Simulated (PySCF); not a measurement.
# C₇H₉P: a tour of settings

Aim: see how C₇H₉P (`Cc1ccpcc1C`) answers to the choice of functional, basis, grid and SCF options.

The runs use PySCF 2.14.0, with density-fitted response routines of our own; the level of theory stands in each step. All values are computed, except where a source is named. Atoms count from 0, in the outputs and in this text.

### Step 1. The starting structure

17 atoms, charge 0, multiplicity 1; geometry from: GFN2-xTB.

Bonds of the start (Å): C0–C1 1.50, C1–C2 1.39, C2–C3 1.38, C3–P4 1.73, P4–C5 1.73, C5–C6 1.38, C6–C7 1.50, C6–C1 1.40, C0–H8 1.09, C0–H9 1.09, C0–H10 1.09, C2–H11 1.08, C3–H12 1.08, C5–H13 1.08, C7–H14 1.09, C7–H15 1.09, C7–H16 1.09.

### Step 2. Spin-spin couplings: WP04/pcSseg-0

What the job is given:

```
{"job": {"kind": "j", "xc": "WP04", "basis": "pcSseg-0"}, "charge": 0, "multiplicity": 1}
C     -0.621613     1.767776     0.315917
C      0.226950     0.559574     0.055440
C      1.601887     0.719824    -0.067264
C      2.497979    -0.299195    -0.305760
P      2.075348    -1.966520    -0.498132
C      0.359412    -1.847141    -0.299094
C     -0.374380    -0.700107    -0.059925
C     -1.864587    -0.817041     0.078660
H     -1.353328     1.904932    -0.480260
H     -0.008132     2.663258     0.377170
H     -1.169217     1.661064     1.252342
H      1.997345     1.724233     0.032184
H      3.549447    -0.050667    -0.380247
H     -0.183344    -2.782862    -0.373904
H     -2.366922    -0.217451    -0.679967
H     -2.184605    -1.850109    -0.031860
H     -2.189238    -0.457536     1.054790
```

Level: WP04/pcSseg-0 indirect spin-spin coupling, non-relativistic, gas phase.

The run is started by

```bash
$ OMP_NUM_THREADS=1 python probes_run.py task.json out
```

One launch serves the whole session: the jobs run in the order shown.

Standard output:

```text
coarse grid: 14808 points
cycle   1  E = -622.8598620632  dE =  9.155e-01  |g| = 5.686e-01  |ddm| = 4.755e+00
cycle   2  E = -622.7892272073  dE =  7.063e-02  |g| = 7.299e-01  |ddm| = 1.518e+00
cycle   3  E = -622.9380292786  dE = -1.488e-01  |g| = 1.579e-01  |ddm| = 1.435e+00
cycle   4  E = -622.9470727764  dE = -9.043e-03  |g| = 3.620e-02  |ddm| = 4.026e-01
cycle   5  E = -622.9473516450  dE = -2.789e-04  |g| = 1.788e-02  |ddm| = 6.661e-02
cycle   6  E = -622.9474323370  dE = -8.069e-05  |g| = 4.766e-03  |ddm| = 2.804e-02
cycle   7  E = -622.9474387460  dE = -6.409e-06  |g| = 1.191e-03  |ddm| = 7.948e-03
final grid: 138736 points
cycle   8  E = -622.9513859301  dE = -4.916e-05  |g| = 5.026e-03  |ddm| = 4.596e-02
cycle   9  E = -622.9513814826  dE =  4.448e-06  |g| = 6.367e-03  |ddm| = 1.268e-02
cycle  10  E = -622.9513916304  dE = -1.015e-05  |g| = 1.634e-03  |ddm| = 9.500e-03
cycle  11  E = -622.9513924930  dE = -8.626e-07  |g| = 2.830e-04  |ddm| = 2.768e-03
cycle  12  E = -622.9513925125  dE = -1.945e-08  |g| = 9.539e-05  |ddm| = 5.853e-04
cycle  13  E = -622.9513925150  dE = -2.506e-09  |g| = 3.742e-05  |ddm| = 2.055e-04
cycle  14  E = -622.9513925153  dE = -3.754e-10  |g| = 1.321e-05  |ddm| = 7.878e-05
converged SCF energy = -622.9513925153

Indirect spin-spin couplings (Hz)
  i      j    bonds     total        FC       PSO       DSO        SD
  0 C    1 C    1    100.696   101.735    -1.292     0.253         -
  0 C    2 C    2      1.290     1.578    -0.295     0.007         -
  0 C    3 C    3      7.870     7.848     0.083    -0.060         -
  0 C    4 P    4     -6.277    -6.053    -0.235    -0.091     0.103
  0 C    5 C    3      6.014     5.965     0.110    -0.061         -
  0 C    6 C    2     -0.823    -0.610    -0.233     0.020         -
  0 C    7 C    3      4.831     4.814    -0.016     0.033         -
  0 C    8 H    1    149.755   147.510     1.438     0.807         -
  0 C    9 H    1    153.285   151.120     1.381     0.783         -
  0 C   10 H    1    149.766   147.521     1.439     0.807         -
  0 C   11 H    3      5.982     5.973    -0.102     0.111         -
  0 C   12 H    4     -0.443    -0.315     0.141    -0.269         -
  0 C   13 H    4      0.299     0.456     0.146    -0.302         -
  0 C   14 H    4     -0.571    -0.698    -0.068     0.195         -
  0 C   15 H    4      0.696     0.850     0.158    -0.312         -
  0 C   16 H    4     -0.568    -0.696    -0.069     0.197         -
  1 C    2 C    1    149.357   156.349    -7.286     0.294         -
  1 C    3 C    2    -11.748   -11.996     0.233     0.015         -
  1 C    4 P    3     46.111    32.718     0.796    -0.001    12.598
  1 C    5 C    2     -9.822   -10.147     0.296     0.029         -
  1 C    6 C    1    146.684   153.541    -7.185     0.327         -
  1 C    7 C    2     -0.200     0.009    -0.230     0.021         -
  1 C    8 H    2    -13.056   -13.076    -0.003     0.022         -
  1 C    9 H    2     -8.309    -7.991    -0.304    -0.014         -
  1 C   10 H    2    -13.069   -13.089    -0.002     0.022         -
  1 C   11 H    2     -5.818    -4.489    -1.189    -0.140         -
  1 C   12 H    3      9.638    10.002     0.039    -0.403         -
  1 C   13 H    3      8.398     8.722     0.078    -0.402         -
  1 C   14 H    3      4.735     4.877    -0.220     0.078         -
  1 C   15 H    3      6.867     7.140     0.099    -0.372         -
  1 C   16 H    3      4.726     4.869    -0.221     0.078         -
  2 C    3 C    1    138.734   146.112    -7.636     0.259         -
  2 C    4 P    2    -41.391   -36.827     0.418    -0.027    -4.956
  2 C    5 C    3     21.492    20.971     0.490     0.030         -
  2 C    6 C    2    -10.814   -11.077     0.235     0.027         -
  2 C    7 C    3      5.144     5.110     0.098    -0.064         -
  2 C    8 H    3      6.357     6.590     0.023    -0.256         -
  2 C    9 H    3      6.290     6.421    -0.344     0.212         -
  2 C   10 H    3      6.356     6.588     0.023    -0.256         -
  2 C   11 H    1    191.022   189.417     0.544     1.062         -
  2 C   12 H    2     -8.730    -7.270    -1.220    -0.241         -
  2 C   13 H    4     -3.580    -3.385     0.186    -0.381         -
  2 C   14 H    4     -2.758    -2.645     0.099    -0.212         -
  2 C   15 H    4      0.423     0.609     0.120    -0.305         -
  2 C   16 H    4     -2.739    -2.625     0.099    -0.213         -
  3 C    4 P    1    -64.712   -26.659   -45.294     0.233     7.008
  3 C    5 C    2    -13.052   -12.547    -0.530     0.025         -
  3 C    6 C    3     21.867    21.263     0.573     0.032         -
  3 C    7 C    4     -2.585    -2.521    -0.007    -0.056         -
  3 C    8 H    4     -2.790    -2.612     0.069    -0.248         -
  3 C   10 H    4     -2.798    -2.620     0.070    -0.248         -
  3 C   11 H    2     -6.862    -5.516    -1.113    -0.232         -
  3 C   12 H    1    198.606   197.171     0.424     1.010         -
  3 C   13 H    3     10.502    11.145    -0.177    -0.466         -
  3 C   14 H    5      2.885     3.061     0.034    -0.210         -
  3 C   16 H    5      2.861     3.037     0.034    -0.210         -
  4 P    5 C    1    -66.976   -29.488   -44.437     0.243     6.705
  4 P    6 C    2    -42.961   -38.530     0.553    -0.010    -4.974
  4 P    7 C    3      5.426     5.097     0.165    -0.090     0.254
  4 P    8 H    5      8.920     9.785    -0.272    -0.339    -0.255
  4 P    9 H    5     -0.286     0.585    -0.291    -0.356    -0.224
  4 P   10 H    5      8.940     9.807    -0.271    -0.339    -0.257
  4 P   11 H    3      9.026    10.232    -0.387    -0.637    -0.182
  4 P   12 H    2     33.379    43.380    -8.689    -0.353    -0.958
  4 P   13 H    2     34.053    43.882    -8.576    -0.290    -0.964
  4 P   14 H    4     -5.237    -4.656    -0.176    -0.375    -0.029
  4 P   15 H    4     -0.698    -0.458    -0.063    -0.262     0.086
  4 P   16 H    4     -5.191    -4.610    -0.175    -0.377    -0.029
  5 C    6 C    1    141.056   148.458    -7.702     0.299         -
  5 C    7 C    2     -0.829    -0.562    -0.278     0.011         -
  5 C    8 H    4     -3.254    -3.147     0.097    -0.204         -
  5 C    9 H    4      0.351     0.536     0.110    -0.295         -
  5 C   10 H    4     -3.262    -3.154     0.097    -0.204         -
  5 C   11 H    4     -3.140    -2.960     0.184    -0.365         -
  5 C   12 H    3     10.240    10.868    -0.163    -0.465         -
  5 C   13 H    1    194.793   193.293     0.401     1.099         -
  5 C   14 H    3      6.281     6.490     0.035    -0.245         -
  5 C   15 H    3      6.014     6.104    -0.314     0.224         -
  5 C   16 H    3      6.289     6.500     0.037    -0.247         -
  6 C    7 C    1     97.511    98.469    -1.213     0.255         -
  6 C    8 H    3      5.150     5.290    -0.215     0.076         -
  6 C    9 H    3      7.157     7.425     0.102    -0.370         -
  6 C   10 H    3      5.147     5.286    -0.214     0.075         -
  6 C   11 H    3      7.571     7.848     0.131    -0.407         -
  6 C   12 H    4     -3.961    -3.769     0.160    -0.352         -
  6 C   13 H    2     -9.037    -7.566    -1.349    -0.123         -
  6 C   14 H    2    -12.124   -12.163     0.006     0.033         -
  6 C   15 H    2     -8.191    -7.884    -0.298    -0.009         -
  6 C   16 H    2    -12.052   -12.087     0.005     0.031         -
  7 C    8 H    4     -0.594    -0.722    -0.067     0.195         -
  7 C    9 H    4      0.634     0.787     0.160    -0.313         -
  7 C   10 H    4     -0.598    -0.725    -0.066     0.193         -
  7 C   11 H    4      0.349     0.498     0.157    -0.307         -
  7 C   12 H    5      0.912     1.096     0.125    -0.310         -
  7 C   13 H    3      7.178     7.164    -0.114     0.128         -
  7 C   14 H    1    148.828   146.579     1.439     0.810         -
  7 C   15 H    1    154.991   152.852     1.353     0.786         -
  7 C   16 H    1    149.036   146.789     1.437     0.809         -
  8 H    9 H    2    -15.333   -14.026     0.964    -2.270         -
  8 H   10 H    2    -18.442   -17.347     1.021    -2.115         -
  8 H   11 H    4     -1.664    -1.123     0.356    -0.897         -
  8 H   14 H    5      1.696     0.405    -1.016     2.307         -
  8 H   15 H    5     -0.448     0.144     0.422    -1.013         -
  8 H   16 H    5      1.428     1.281    -0.179     0.326         -
  9 H   10 H    2    -15.354   -14.049     0.963    -2.267         -
  9 H   11 H    4      0.730    -0.525    -0.985     2.241         -
  9 H   12 H    5     -0.232     0.100     0.269    -0.601         -
  9 H   13 H    5     -0.430     0.348     0.555    -1.333         -
  9 H   14 H    5     -0.450     0.143     0.422    -1.016         -
  9 H   15 H    5     -0.542     0.328     0.663    -1.532         -
  9 H   16 H    5     -0.452     0.142     0.423    -1.017         -
 10 H   11 H    4     -1.667    -1.126     0.356    -0.897         -
 10 H   14 H    5      1.417     1.283    -0.169     0.304         -
 10 H   15 H    5     -0.445     0.145     0.421    -1.011         -
 10 H   16 H    5      1.689     0.397    -1.016     2.308         -
 11 H   12 H    3      7.343     7.534    -0.238     0.047         -
 11 H   15 H    5     -0.395     0.366     0.582    -1.342         -
 12 H   13 H    4     -0.534     0.919     0.533    -1.986         -
 12 H   14 H    6     -1.551    -0.897     0.411    -1.065         -
 12 H   15 H    6     -0.799    -0.069     0.431    -1.161         -
 12 H   16 H    6     -1.544    -0.890     0.412    -1.066         -
 13 H   14 H    4     -1.713    -1.188     0.330    -0.855         -
 13 H   15 H    4      0.744    -0.568    -1.006     2.318         -
 13 H   16 H    4     -1.703    -1.173     0.333    -0.862         -
 14 H   15 H    2    -15.342   -14.046     0.963    -2.260         -
 14 H   16 H    2    -17.841   -16.746     1.024    -2.118         -
 15 H   16 H    2    -15.316   -14.017     0.964    -2.263         -
```

Wall time 7.9 s (1 thread of AMD EPYC 9R45, shared host); peak memory 0.71 GiB.

The basis is not made for couplings: without tight functions at the nuclei these values are rough.

Beyond four bonds or across contacts, the largest of 1 Hz or more: P4–H10 8.9 Hz, P4–H8 8.9 Hz, C3–H14 2.9 Hz, C3–H16 2.9 Hz.

Couplings of 1 Hz or more over one to four bonds, nine at most for each number, with means over like pairs (isotopes 13C, 1H, 31P):

```csv
pair,bonds,J (Hz),Fermi contact (Hz),dihedral (°)
C3–H12,1,198.6,197.2,–
C5–H13,1,194.8,193.3,–
C2–H11,1,191.0,189.4,–
C7–H14,1,151.0,148.7,–
C0–H8,1,150.9,148.7,–
C1–C2,1,149.4,156.3,–
C1–C6,1,146.7,153.5,–
C5–C6,1,141.1,148.5,–
C2–C3,1,138.7,146.1,–
P4–C6,2,-43.0,-38.5,–
C2–P4,2,-41.4,-36.8,–
P4–H13,2,34.1,43.9,–
P4–H12,2,33.4,43.4,–
H8–H9,2,-16.4,-15.1,–
H14–H15,2,-16.2,-14.9,–
C3–C5,2,-13.1,-12.5,–
C1–C3,2,-11.7,-12.0,–
C1–H8,2,-11.5,-11.4,–
C1–P4,3,46.1,32.7,–
C3–C6,3,21.9,21.3,–
C2–C5,3,21.5,21.0,–
C3–H13,3,10.5,11.1,-180
C5–H12,3,10.2,10.9,180
C1–H12,3,9.6,10.0,-180
P4–H11,3,9.0,10.2,-180
C1–H13,3,8.4,8.7,180
C0–C3,3,7.9,7.8,180
C0–P4,4,-6.3,-6.1,–
C6–H12,4,-4.0,-3.8,–
P4–H14,4,-3.7,-3.2,–
C2–H13,4,-3.6,-3.4,–
C5–H11,4,-3.1,-3.0,–
C3–C7,4,-2.6,-2.5,–
C5–H8,4,-2.1,-1.9,–
C3–H8,4,-1.9,-1.7,–
C2–H14,4,-1.7,-1.6,–
```

Means hide unlike values in this fixed geometry: P4–H14 from -5.2 to -0.7 Hz. They hold only if the pairs exchange fast.

The spin-dipole term was solved for some atoms only; pairs without it lack that part.

[end of part 1 of 3]
